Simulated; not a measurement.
# AgP: from a guess to a relaxed structure

The task: take a trial cell of AgP to zero force and stress.

Method: DFT PBE, scalar-relativistic, plane waves, PAW.

## 1. The system as given

Symmetry: P4/mmm, No. 123, tetragonal system. Conventional cell: a = 4.340 Å, b = 4.340 Å, c = 14.000 Å, α = 90.00°, β = 90.00°, γ = 90.00°. Ag (site symmetry 4/mmm) has 4 P at 3.07 Å as nearest neighbours. P (site symmetry 4/mmm) is surrounded by 4 Ag at 3.07 Å.

Coordinates:

```
Ag P
1.0
     4.33995    0.00000    0.00000
     0.00000    4.33995    0.00000
     0.00000    0.00000   14.00000
Ag P
1 1
Direct
  0.00000 0.00000 0.50000
  0.50000 0.50000 0.50000
```

Recipe of the guess: random sheet by layer group and Wyckoff sites. Lengths come from tabulated atomic sizes and are only a guess.

It is a sheet, periodic along a and b, with vacuum along c; volumes and pressures of the box carry no meaning, and space groups named for it are those of the box.

## 2. A first look at the guess

Input file input.yaml:

```yaml
crystal:
  lattice:
    - [4.339946, 0.0, 0.0]
    - [0.0, 4.339946, 0.0]
    - [0.0, 0.0, 14.0]
  atoms:
    - { symbol: Ag, position: [0.0, 0.0, 0.5] }
    - { symbol: P, position: [0.5, 0.5, 0.5] }
  periodic: [true, true, false]
basis:
  ecutwfc: 420
kpoints:
  mp_grid: { grid: [4, 4, 1] }
hamiltonian:
  xc: pbe
scf:
  occupations: { method: gaussian, width: 0.1 }
  lower_state_search: "off"
output:
  forces: true
  stress: true
  eigenvalues: true
```

Launch:

```bash
$ dft run input.yaml --threads 1 --pin off --max-ram 2048MiB --backend cpu --events-out ev --progress --plain --runs-dir out
```

The log of the run (excerpt; [...] marks lines left out):

```text
Warning: crystal.periodic: the lattice vector that does not repeat stood 0.000° off the slab's normal, 14.000 Å along it as the deck builds it. The run solves the slab on a vector along the normal, 23.800 Å long, with every atom where it was (on the deck's vector they left 14.00 Å outside [...]
Warning: RAYON_NUM_THREADS=1 ignored (pool sized by the plan → 1); use --threads N
[...]
Pseudopotentials: kind: paw
Pseudopotential: Ag, paw, valence charge 19, recommended cutoff 420 eV (normal), Ag.paw
Pseudopotential: P, paw, valence charge 5, recommended cutoff 420 eV (normal), P.paw
Functional definition: PBE
[...]
Crystal: 2 atoms, lattice volume = 448.276 Å³
Basis set: ecut = 420 eV, 8751 PW (Γ), exchange–correlation on 60×60×320 points (8 copies of the dense FFT grid, shifted against one another)
[...]
SCF iter   8: F=-8342.791516 eV  HF=-8342.791516 eV  |F-HF|=9.36e-8  |Δ(HF+E_count)|=   7.78e-7  Δρ=2.15e-6  dr2=1.93e-8  ethr=4.17e-10  ⟨swp⟩=8.7  Hψ=635  notcnv=0
[...]
SCF converged after 8 iterations
Free energy (F): -8342.791516 eV
[...]
E sigma→0 (E₀):  -8342.778243 eV
Entropy (-TS):   -0.026545 eV (-13.272 meV/atom)
Fermi energy:    -5.410924 eV
[...]
--- Forces (eV/Å), atoms counted from 1 ---
  atom   1  Ag    -0.00000000    -0.00000000     0.00000000
  atom   2  P     -0.00000000     0.00000000     0.00000000
[...]
--- 2D stress c σ (N/m, compression-positive) ---
       -5.049237       0.000000       0.000000
        0.000000      -5.049237       0.000000
        0.000000       0.000000       0.000000
  P = ½ c Tr σ = -5.0492 N/m
--- Band table (eV; the first three rows and the last of 6) ---
  k-point 0: bands = ["-95.9244", "-59.4361", "-59.4361", "-59.3982", "-14.2918", "-8.4152", "-8.3378", "-8.1868", "-8.1868", "-8.1497", "-5.9313", "-5.3540", "-5.3540", "-4.0776", "-0.6374", "-0.3989"]
[...]
```

Wall time 2.1 s (1 thread of Intel Xeon 6975P-C (Granite Rapids), shared host); peak memory 0.54 GiB.

Read-out: largest force 0.00 eV/Å, gap on this mesh none (metal). A guess like this is first relaxed loosely on the coarse mesh.

[end of part 1 of 3]
